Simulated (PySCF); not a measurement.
**Yb(HCOO)3: how settings move a single point**

Which settings matter for Yb(HCOO)3? Each run alters one on purpose. The species was built from a template and needn't be a known compound.

Program: PySCF 2.14.0. Level of theory: PBE, Yb lcecp-1-SVP with ECP59, O def2-SVP, C def2-SVP, H def2-SVP; scalar-relativistic core potentials, no spin–orbit coupling. These are calculated values, not measurements.

5 further runs of the same task are left out: 2 for a known fault of the program, 3 that didn't finish.

### 1 Where the work starts

13 atoms, charge 0, spin multiplicity 1.

Angles: O2–Yb1–O3 58.1°, O2–Yb1–C4 29.0°, O2–Yb1–O6 99.4°, O2–Yb1–O7 115.9°, O2–Yb1–C8 110.1°, O2–Yb1–O10 99.4°, O2–Yb1–O11 139.8°, O2–Yb1–C12 122.0°, O3–Yb1–C4 29.0°, O3–Yb1–O6 139.8°, O3–Yb1–O7 99.4°, O3–Yb1–C8 122.0°, O3–Yb1–O10 115.9°, O3–Yb1–O11 99.4°, O3–Yb1–C12 110.1°, C4–Yb1–O6 122.0°, C4–Yb1–O7 110.1°, C4–Yb1–C8 120.0° and more.

Geometry (Å):

```
Yb    0.00000    0.00000    0.00000
O     2.00259    0.24643    1.08414
O     2.00259   -0.24643   -1.08414
C     2.62894    0.00000    0.00000
H     3.74812    0.00000    0.00000
O    -1.21471    1.61108    1.08414
O    -0.78788    1.85751   -1.08414
C    -1.31447    2.27673    0.00000
H    -1.87406    3.24596    0.00000
O    -0.78788   -1.85751    1.08414
O    -1.21471   -1.61108   -1.08414
C    -1.31447   -2.27673    0.00000
H    -1.87406   -3.24596    0.00000
```

Formal oxidation states: Yb +3. Ligands: HCOO is formate. Each metal's 13 4f electrons lie in its core potential, so multiplicities, spins and levels count the valence alone. An earlier session relaxed this geometry at PBE, Yb lcecp-1-SVP with ECP59, O def2-SVP, C def2-SVP, H def2-SVP (singlet, point group D3).

The sound run used a (50, 194) grid (finer on f atoms), a threshold of 1e-8 and at most 55 cycles, and ended at -606.176591 Eh.

### 2 Try 1

The input, run.py (the lines that set the calculation):

```python
mol = gto.M(atom='''
Yb     0.00000     0.00000     0.00000
O      2.00259     0.24643     1.08414
O      2.00259    -0.24643    -1.08414
C      2.62894     0.00000     0.00000
H      3.74812     0.00000     0.00000
O     -1.21471     1.61108     1.08414
O     -0.78788     1.85751    -1.08414
C     -1.31447     2.27673     0.00000
H     -1.87406     3.24596     0.00000
O     -0.78788    -1.85751     1.08414
O     -1.21471    -1.61108    -1.08414
C     -1.31447    -2.27673     0.00000
H     -1.87406    -3.24596     0.00000''',
    basis={'Yb': 'lcecp-1-SVP', 'O': 'def2-SVP', 'C': 'def2-SVP', 'H': 'def2-SVP'},
    ecp={'Yb': 'lcecp-1-SVP'},
    charge=0, spin=0)
mf = dft.RKS(mol, xc='PBE')
mf.grids.atom_grid = (50, 194)  # f atoms: unpruned, at least (60, 302)
mf = mf.density_fit()  # fitting sets: Yb AutoAux, O def2-universal-JKFIT, C def2-universal-JKFIT, H def2-universal-JKFIT
mf.conv_tol = 0.0001; mf.max_cycle = 55
mf.kernel(dm0)  # dm0: free metal ions and neutral atoms
```

Started as:

```sh
$ OMP_NUM_THREADS=4 python run.py
```

What it wrote:

```text
init E= -611.857196990126
  HOMO = -0.329944796253973  LUMO = -0.102677759459088  gap/eV = 6.18425
cycle= 1 E= -605.799172988729  delta_E= 6.06  |g|= 1.35  |ddm|= 4.27
  HOMO = -0.160701435717427  LUMO = -0.0784261386051491  gap/eV = 2.23882
cycle= 2 E= -604.289708102266  delta_E= 1.51  |g|= 3.11  |ddm|= 3.49
  HOMO = -0.269892653741429  LUMO = -0.0746965006073201  gap/eV = 5.31156
cycle= 3 E= -606.175533113826  delta_E= -1.89  |g|= 0.0696  |ddm|= 2.43
  HOMO = -0.267892118320871  LUMO = -0.0758374571323603  gap/eV = 5.22607
cycle= 4 E= -606.175779125956  delta_E= -0.000246  |g|= 0.0577  |ddm|= 0.152
  HOMO = -0.270233767515486  LUMO = -0.0769947758940439  gap/eV = 5.25830
cycle= 5 E= -606.176546781094  delta_E= -0.000768  |g|= 0.0126  |ddm|= 0.0813
  HOMO = -0.269702864812098  LUMO = -0.0761961286154212  gap/eV = 5.26559
cycle= 6 E= -606.176590413161  delta_E= -4.36e-05  |g|= 0.00132  |ddm|= 0.0136
  HOMO = -0.270030628060319  LUMO = -0.0763517022926092  gap/eV = 5.27027
Extra cycle  E= -606.176589323617  delta_E= 1.09e-06  |g|= 0.00277  |ddm|= 0.00362
converged SCF energy = -606.176589323617
```

It took 7.1 s on 4 threads of Arm Neoverse V1, shared host.

Changed: the SCF threshold (0.0001). It converges in 6 cycles, at the sound run's energy within 0.001 eV, with a largest force component of 0.01 eV/Å. The result survives the change.

### 3 Try 2

run.py (the lines that set the calculation): that of step 2 with these lines changed.

```diff
@@ -18,5 +18,5 @@
 mf = dft.RKS(mol, xc='PBE')
-mf.grids.atom_grid = (50, 194)  # f atoms: unpruned, at least (60, 302)
+mf.grids.atom_grid = (30, 86)  # f atoms: unpruned
 mf = mf.density_fit()  # fitting sets: Yb AutoAux, O def2-universal-JKFIT, C def2-universal-JKFIT, H def2-universal-JKFIT
-mf.conv_tol = 0.0001; mf.max_cycle = 55
+mf.conv_tol = 1e-08; mf.max_cycle = 55
 mf.kernel(dm0)  # dm0: free metal ions and neutral atoms
```

Started as:

```sh
$ OMP_NUM_THREADS=4 python run.py
```

What it wrote:

```text
init E= -611.858917152634
  HOMO = -0.329809166020925  LUMO = -0.10264135301848  gap/eV = 6.18155
cycle= 1 E= -605.800291928756  delta_E= 6.06  |g|= 1.35  |ddm|= 4.27
  HOMO = -0.160857515759567  LUMO = -0.0784959287113289  gap/eV = 2.24117
cycle= 2 E= -604.293749846827  delta_E= 1.51  |g|=  3.1  |ddm|= 3.49
  HOMO = -0.269888453325922  LUMO = -0.0747213078520824  gap/eV = 5.31077
cycle= 3 E= -606.176083750238  delta_E= -1.88  |g|= 0.0697  |ddm|= 2.43
  HOMO = -0.267910862046502  LUMO = -0.0758990993159535  gap/eV = 5.22491
cycle= 4 E= -606.176312905025  delta_E= -0.000229  |g|= 0.0586  |ddm|= 0.152
  HOMO = -0.270211067428123  LUMO = -0.0770226738185891  gap/eV = 5.25692
cycle= 5 E= -606.177074534018  delta_E= -0.000762  |g|= 0.0172  |ddm|= 0.0822
  HOMO = -0.269823311922698  LUMO = -0.0763974875284159  gap/eV = 5.26338
cycle= 6 E= -606.177104317538  delta_E= -2.98e-05  |g|= 0.0141  |ddm|= 0.0214
  HOMO = -0.269760350142059  LUMO = -0.0762736189495671  gap/eV = 5.26504
cycle= 7 E= -606.177144447022  delta_E= -4.01e-05  |g|= 0.000993  |ddm|= 0.0109
  HOMO = -0.269880778459474  LUMO = -0.0763562416720085  gap/eV = 5.26607
cycle= 8 E= -606.177144637324  delta_E= -1.9e-07  |g|= 0.000286  |ddm|= 0.00125
  HOMO = -0.269861711897505  LUMO = -0.0763323790429005  gap/eV = 5.26620
cycle= 9 E= -606.177144656823  delta_E= -1.95e-08  |g|= 0.000104  |ddm|= 0.000386
  HOMO = -0.269859961774414  LUMO = -0.0763303560129139  gap/eV = 5.26621
cycle= 10 E= -606.177144658873  delta_E= -2.05e-09  |g|= 1.54e-05  |ddm|= 8.6e-05
  HOMO = -0.269860902918308  LUMO = -0.076331116800389  gap/eV = 5.26621
Extra cycle  E= -606.177144658737  delta_E= 1.36e-10  |g|= 3.07e-05  |ddm|= 3.36e-05
converged SCF energy = -606.177144658737
```

It took 6.9 s on 4 threads of Arm Neoverse V1, shared host.

Changed: the integration grid, to (30, 86). It converges in 10 cycles, -0.015 eV from the sound run, with a largest force component of 0.10 eV/Å. The setting is unsound, so these numbers aren't the compound's.

### 4 Try 3

run.py (the lines that set the calculation): that of step 3 with these lines changed.

```diff
@@ -18,5 +18,5 @@
 mf = dft.RKS(mol, xc='PBE')
-mf.grids.atom_grid = (30, 86)  # f atoms: unpruned
+mf.grids.atom_grid = (50, 194)  # f atoms: unpruned, at least (60, 302)
 mf = mf.density_fit()  # fitting sets: Yb AutoAux, O def2-universal-JKFIT, C def2-universal-JKFIT, H def2-universal-JKFIT
-mf.conv_tol = 1e-08; mf.max_cycle = 55
-mf.kernel(dm0)  # dm0: free metal ions and neutral atoms
+mf.conv_tol = 1e-08; mf.max_cycle = 96
+mf.kernel(dm0)  # dm0: core Hamiltonian
```

Started as:

```sh
$ OMP_NUM_THREADS=4 python run.py
```

What it wrote:

```text
init E= -554.764675506521
cycle= 1 E= -510.335950066171  delta_E= 44.4  |g|= 12.7  |ddm|= 83.7
  HOMO = -3.12843762061992  LUMO = -3.0992736067972  gap/eV = 0.79359
cycle= 2 E= -562.438020412689  delta_E= -52.1  |g|= 10.7  |ddm|= 83.4
  HOMO = -0.658128940545476  LUMO = -0.654595327187591  gap/eV = 0.09615
cycle= 3 E= -601.603569840674  delta_E= -39.2  |g|= 3.48  |ddm|= 13.3
  HOMO = -0.143485783814177  LUMO = -0.140779694172671  gap/eV = 0.07364
cycle= 4 E= -582.252937480644  delta_E= 19.4  |g|= 7.89  |ddm|= 15.1
  HOMO = -0.216622766996489  LUMO = -0.0379041997548192  gap/eV = 4.86318
cycle= 5 E= -605.263582786602  delta_E=  -23  |g|= 2.04  |ddm|= 14.5
  HOMO = -0.271210714166264  LUMO = -0.148964766848913  gap/eV = 3.32648
cycle= 6 E= -605.930703504039  delta_E= -0.667  |g|= 1.11  |ddm|= 2.12
  HOMO = -0.283706288844417  LUMO = -0.138385373040599  gap/eV = 3.95438
cycle= 7 E= -606.108454583835  delta_E= -0.178  |g|= 0.566  |ddm|= 1.08
  HOMO = -0.276316989789659  LUMO = -0.0813182172424288  gap/eV = 5.30619
cycle= 8 E= -606.158779966805  delta_E= -0.0503  |g|=  0.3  |ddm|= 0.528
  HOMO = -0.274178353341166  LUMO = -0.0794181687556584  gap/eV = 5.29969
cycle= 9 E= -606.162461868297  delta_E= -0.00368  |g|= 0.265  |ddm|= 0.324
  HOMO = -0.273028182156779  LUMO = -0.0830384579892506  gap/eV = 5.16988
cycle= 10 E= -606.175352232764  delta_E= -0.0129  |g|= 0.0737  |ddm|= 0.188
  HOMO = -0.271775498730242  LUMO = -0.0776230299306353  gap/eV = 5.28316
cycle= 11 E= -606.176352873597  delta_E= -0.001  |g|= 0.0347  |ddm|= 0.068
  HOMO = -0.269944104492813  LUMO = -0.0767295721976349  gap/eV = 5.25764
cycle= 12 E= -606.176561252682  delta_E= -0.000208  |g|= 0.0103  |ddm|= 0.0325
  HOMO = -0.269860852632698  LUMO = -0.0763590319993994  gap/eV = 5.26545
cycle= 13 E= -606.176588944852  delta_E= -2.77e-05  |g|= 0.00274  |ddm|= 0.016
  HOMO = -0.269833159716703  LUMO = -0.0762812293136785  gap/eV = 5.26682
cycle= 14 E= -606.176590679182  delta_E= -1.73e-06  |g|= 0.000768  |ddm|= 0.00363
  HOMO = -0.269848301216533  LUMO = -0.0762894627450658  gap/eV = 5.26700
cycle= 15 E= -606.17659070341  delta_E= -2.42e-08  |g|= 0.000731  |ddm|= 0.00108
  HOMO = -0.269849621956679  LUMO = -0.0762865444667225  gap/eV = 5.26712
cycle= 16 E= -606.176590809393  delta_E= -1.06e-07  |g|= 9.58e-05  |ddm|= 0.000593
  HOMO = -0.269851716007718  LUMO = -0.0762861522265307  gap/eV = 5.26719
cycle= 17 E= -606.176590811363  delta_E= -1.97e-09  |g|= 1.31e-05  |ddm|= 9.07e-05
  HOMO = -0.269851211054671  LUMO = -0.0762864900539526  gap/eV = 5.26716
Extra cycle  E= -606.176590811076  delta_E= 2.86e-10  |g|= 4.02e-05  |ddm|= 4e-05
converged SCF energy = -606.176590811076
```

It took 13 s on 4 threads of Arm Neoverse V1, shared host.

Changed: the starting guess (bare core Hamiltonian); the cycle limit is 96. It converges in 17 cycles, at the sound run's energy within 0.001 eV, with a largest force component of 0.02 eV/Å. The result survives the change.

### 5 Try 4

run.py (the lines that set the calculation): that of step 4 with these lines changed.

```diff
@@ -20,3 +20,3 @@
 mf = mf.density_fit()  # fitting sets: Yb AutoAux, O def2-universal-JKFIT, C def2-universal-JKFIT, H def2-universal-JKFIT
-mf.conv_tol = 1e-08; mf.max_cycle = 96
-mf.kernel(dm0)  # dm0: core Hamiltonian
+mf.conv_tol = 1e-08; mf.max_cycle = 55
+mf.kernel(dm0)  # dm0: smeared density
```

Started as:

```sh
$ OMP_NUM_THREADS=4 python run.py
```

What it wrote:

```text
init E= -606.107877837681
  HOMO = -0.273837632903384  LUMO = -0.0758057437714975  gap/eV = 5.38872
cycle= 1 E= -606.17570995118  delta_E= -0.0678  |g|= 0.0664  |ddm|= 0.183
  HOMO = -0.263759404742532  LUMO = -0.0772944382127334  gap/eV = 5.07397
cycle= 2 E= -606.17224155337  delta_E= 0.00347  |g|= 0.151  |ddm|= 0.167
  HOMO = -0.269841127930314  LUMO = -0.0764613704263091  gap/eV = 5.26213
cycle= 3 E= -606.176574519324  delta_E= -0.00433  |g|= 0.0087  |ddm|= 0.11
  HOMO = -0.269851860671781  LUMO = -0.0763503107212775  gap/eV = 5.26545
cycle= 4 E= -606.176581374201  delta_E= -6.85e-06  |g|= 0.00686  |ddm|= 0.0121
  HOMO = -0.26980501006504  LUMO = -0.0762687779858392  gap/eV = 5.26639
cycle= 5 E= -606.176590450945  delta_E= -9.08e-06  |g|= 0.00116  |ddm|= 0.00573
  HOMO = -0.269831773802898  LUMO = -0.0762662487770518  gap/eV = 5.26719
cycle= 6 E= -606.176590798129  delta_E= -3.47e-07  |g|= 0.000224  |ddm|= 0.00158
  HOMO = -0.26985581276811  LUMO = -0.0762907545891153  gap/eV = 5.26717
cycle= 7 E= -606.176590810938  delta_E= -1.28e-08  |g|= 4.28e-05  |ddm|= 0.000263
  HOMO = -0.269851697154144  LUMO = -0.0762864563524004  gap/eV = 5.26718
cycle= 8 E= -606.176590811398  delta_E= -4.6e-10  |g|= 2.12e-06  |ddm|= 5.23e-05
  HOMO = -0.269851534161015  LUMO = -0.0762862940900284  gap/eV = 5.26718
Extra cycle  E= -606.176590811395  delta_E= 3.64e-12  |g|= 3.78e-06  |ddm|= 4.5e-06
converged SCF energy = -606.176590811395
```

It took 8.4 s on 4 threads of Arm Neoverse V1, shared host.

Changed: the starting guess (smeared density). It converges in 8 cycles, at the sound run's energy within 0.001 eV, with a largest force component of 0.02 eV/Å. The result survives the change.

### 6 Side by side

| run | changed | ending | energy change (eV) | cycles | time | usable |
| --- | --- | --- | --- | --- | --- | --- |
| 1 | the SCF threshold | converged | 0.000 | 6 | 7.1 s | yes |
| 2 | the integration grid | converged | -0.015 | 10 | 6.9 s | no |
| 3 | the starting guess | converged | 0.000 | 17 | 13 s | yes |
| 4 | the starting guess | converged | 0.000 | 8 | 8.4 s | yes |

3 of 4 altered runs give a usable result. 1 ended normally with numbers unfit to quote.
